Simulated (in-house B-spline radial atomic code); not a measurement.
# P¹⁴⁺: excited configurations

Wanted: excitation energies of P¹⁴⁺ as differences of total energies (ΔSCF).

Method: Dirac-Hartree-Fock, average of configuration, Fermi nucleus, basis-set limit. Code: in-house B-spline radial atomic code version 1.

### Step 1. The atom as given

| Item | Value |
| --- | --- |
| element | phosphorus (Z = 15) |
| charge | +14 |
| electrons | 1 |
| configuration | 1s1 |
| Hamiltonian | Dirac-Coulomb |
| nucleus | Fermi, rms radius 3.189 fm |

The run's settings:

```ini
Z = 15
electrons = 1.0
configuration = 1s1
hamiltonian = dirac
method = hf
spin_polarised = False
nucleus = fermi
rms_radius = 3.1889
mass_number = 31
atomic_mass = 30.97376199768
speed_of_light = 137.035999084
```

The reference is known from an earlier run: -112.838881 hartree in all. Up to eight levels, counted from the top:

```csv
orbital,occupation,energy (eV),<r> (bohr)
1s1/2,1,-3070.50,0.09960
```

### Step 2. Configuration 5d1

Settings: those of step 1 with these lines changed.

```diff
@@ -2,3 +2,3 @@
 electrons = 1.0
-configuration = 1s1
+configuration = 5d1
 hamiltonian = dirac
```

Results of the run (chosen fields of its result record, rounded):

```text
{
  "status": "converged",
  "scf [iteration, energy, orbital gradient]": [
    [1, -4.50269892069, 3.4e-13],
    [2, -4.50269892069, 5.23e-13]
  ],
  "energy [hartree]": {"total": -4.50269892069, "kinetic": 4.50810283294, "nuclear": -9.01080175364},
  "qed [hartree]": {"self_energy": 9.779041e-07, "uehling": -5.373274e-12, "wichmann_kroll": 3.071048e-13},
  "recoil [hartree]": 7.974783e-05,
  "total_with_corrections [hartree]": -4.50261819497,
  "orbitals [hartree, bohr; first row names the columns]": [
    ["name", "occ", "eps", "<r>"],
    ["5d3/2", 0.4, -4.5037798, 2.2976],
    ["5d5/2", 0.6, -4.5019783, 2.2987]
  ],
  "sum_r [bohr^k]": {"-1": 0.6007201, "1": 2.298258, "2": 5.991467},
  "energy_minus_base [hartree]": 108.336182,
  "energy_minus_base_with_corrections [hartree]": 108.311987
}
```

Wall time 0.12 s (1 thread, shared host).

energy_minus_base is the energy less that of the reference run.

### Step 3. Run with 5g1

Settings: those of step 2 with these lines changed.

```diff
@@ -2,3 +2,3 @@
 electrons = 1.0
-configuration = 5d1
+configuration = 5g1
 hamiltonian = dirac
```

Result record:

```text
{
  "status": "converged",
  "scf [iteration, energy, orbital gradient]": [
    [1, -4.50077905904, 8.73e-10],
    [2, -4.50077905904, 9.21e-10]
  ],
  "energy [hartree]": {"total": -4.50077905904, "kinetic": 4.50233770121, "nuclear": -9.00311676025, "coulomb": -5.55111512313e-17},
  "qed [hartree]": {"self_energy": 2.136095e-09, "uehling": -1.822098e-18, "wichmann_kroll": 1.811833e-15},
  "recoil [hartree]": 7.971382e-05,
  "total_with_corrections [hartree]": -4.50069934308,
  "orbitals [hartree, bohr; first row names the columns]": [
    ["name", "occ", "eps", "<r>"],
    ["5g7/2", 0.44444, -4.5010788, 1.8326],
    ["5g9/2", 0.55556, -4.5005393, 1.8329]
  ],
  "sum_r [bohr^k]": {"-1": 0.6002078, "1": 1.832769, "2": 3.664517},
  "energy_minus_base [hartree]": 108.338102,
  "energy_minus_base_with_corrections [hartree]": 108.313906
}
```

It took 0.12 s on 1 thread, shared host.

### Step 4. 3p1

Settings: those of step 3 with these lines changed.

```diff
@@ -2,3 +2,3 @@
 electrons = 1.0
-configuration = 5g1
+configuration = 3p1
 hamiltonian = dirac
```

Result record:

```text
{
  "status": "converged",
  "scf [iteration, energy, orbital gradient]": [
    [1, -12.5208863112, 3.94e-09],
    [2, -12.5208863112, 3.84e-09]
  ],
  "energy [hartree]": {"total": -12.5208863112, "kinetic": 12.5628300187, "nuclear": -25.0837163299, "coulomb": 1.11022302463e-16},
  "qed [hartree]": {"self_energy": 1.972115e-05, "uehling": -9.691831e-08, "wichmann_kroll": 2.927389e-10},
  "recoil [hartree]": 0.0002217589,
  "total_with_corrections [hartree]": -12.5206449278,
  "orbitals [hartree, bohr; first row names the columns]": [
    ["name", "occ", "eps", "<r>"],
    ["3p1/2", 0.33333, -12.537657, 0.83035],
    ["3p3/2", 0.66667, -12.512501, 0.83222]
  ],
  "sum_r [bohr^k]": {"-1": 1.672248, "1": 0.8315998, "2": 0.7968967},
  "energy_minus_base [hartree]": 100.317995,
  "energy_minus_base_with_corrections [hartree]": 100.293961
}
```

Run time: 0.09 s. Hardware: 1 thread, shared host.

### Step 5. Run with 2s1

Settings: those of step 4 with these lines changed.

```diff
@@ -2,3 +2,3 @@
 electrons = 1.0
-configuration = 3p1
+configuration = 2s1
 hamiltonian = dirac
```

Result record:

```text
{
  "status": "converged",
  "scf [iteration, energy, orbital gradient]": [
    [1, -28.2309572414, 1.14e-08],
    [2, -28.2309572414, 1.07e-08]
  ],
  "energy [hartree]": {"total": -28.2309572414, "kinetic": 28.4442137551, "nuclear": -56.6751709964, "coulomb": -4.4408920985e-16},
  "qed [hartree]": {"self_energy": 0.003170747, "uehling": -0.0001928486, "wichmann_kroll": 4.043974e-07},
  "recoil [hartree]": 0.0005000018,
  "total_with_corrections [hartree]": -28.2274789371,
  "orbitals [hartree, bohr; first row names the columns]": [
    ["name", "occ", "eps", "<r>"],
    ["2s1/2", 1.0, -28.230957, 0.39825]
  ],
  "sum_r [bohr^k]": {"-1": 3.778346, "1": 0.3982491, "2": 0.1851621},
  "energy_minus_base [hartree]": 84.6079241,
  "energy_minus_base_with_corrections [hartree]": 84.5871266
}
```

It took 0.1 s on 1 thread, shared host.

### Step 6. Run with 3d1

Settings: those of step 5 with these lines changed.

```diff
@@ -2,3 +2,3 @@
 electrons = 1.0
-configuration = 2s1
+configuration = 3d1
 hamiltonian = dirac
```

Result record:

```text
{
  "status": "converged",
  "scf [iteration, energy, orbital gradient]": [
    [1, -12.5074981808, 1.53e-09],
    [2, -12.5074981808, 1.79e-09]
  ],
  "energy [hartree]": {"total": -12.5074981808, "kinetic": 12.5225139947, "nuclear": -25.0300121755, "coulomb": 1.11022302463e-16, "exact_exchange": 1.38777878078e-17},
  "qed [hartree]": {"self_energy": 3.632399e-06, "uehling": -1.521997e-11, "wichmann_kroll": 1.016805e-12},
  "recoil [hartree]": 0.0002215218,
  "total_with_corrections [hartree]": -12.5072730266,
  "orbitals [hartree, bohr; first row names the columns]": [
    ["name", "occ", "eps", "<r>"],
    ["3d3/2", 0.4, -12.512501, 0.69889],
    ["3d5/2", 0.6, -12.504163, 0.6996]
  ],
  "sum_r [bohr^k]": {"-1": 1.668667, "1": 0.6993163, "2": 0.5589857},
  "energy_minus_base [hartree]": 100.331383,
  "energy_minus_base_with_corrections [hartree]": 100.307332
}
```

Run time: 0.08 s. Hardware: 1 thread, shared host.

### Step 7. The excitation energies

| net move | configuration | energy above the reference (eV) | with Breit, QED, recoil (eV) | largest <r> (bohr) |
| --- | --- | --- | --- | --- |
| 1s → 2s | 2s1 | 2302.30 | 2301.73 | 0.398 |
| 1s → 3p | 3p1 | 2729.79 | 2729.14 | 0.832 |
| 1s → 3d | 3d1 | 2730.16 | 2729.50 | 0.700 |
| 1s → 5d | 5d1 | 2947.98 | 2947.32 | 2.30 |
| 1s → 5g | 5g1 | 2948.03 | 2947.37 | 1.83 |

Quantum defects of the promoted electron, δ = n − ζ/√(−2ε) with ζ = 15 and ε its orbital energy in hartree:

| promotion | δ |
| --- | --- |
| 1s → 2s | 0.004 |
| 1s → 3p | 0.003 |
| 1s → 3d | 0.001 |
| 1s → 5d | 0.001 |
| 1s → 5g | 0.000 |

What this shows: The lowest of them is 1s → 2s at 2302.30 eV and the highest 1s → 5g at 2948.03 eV. 
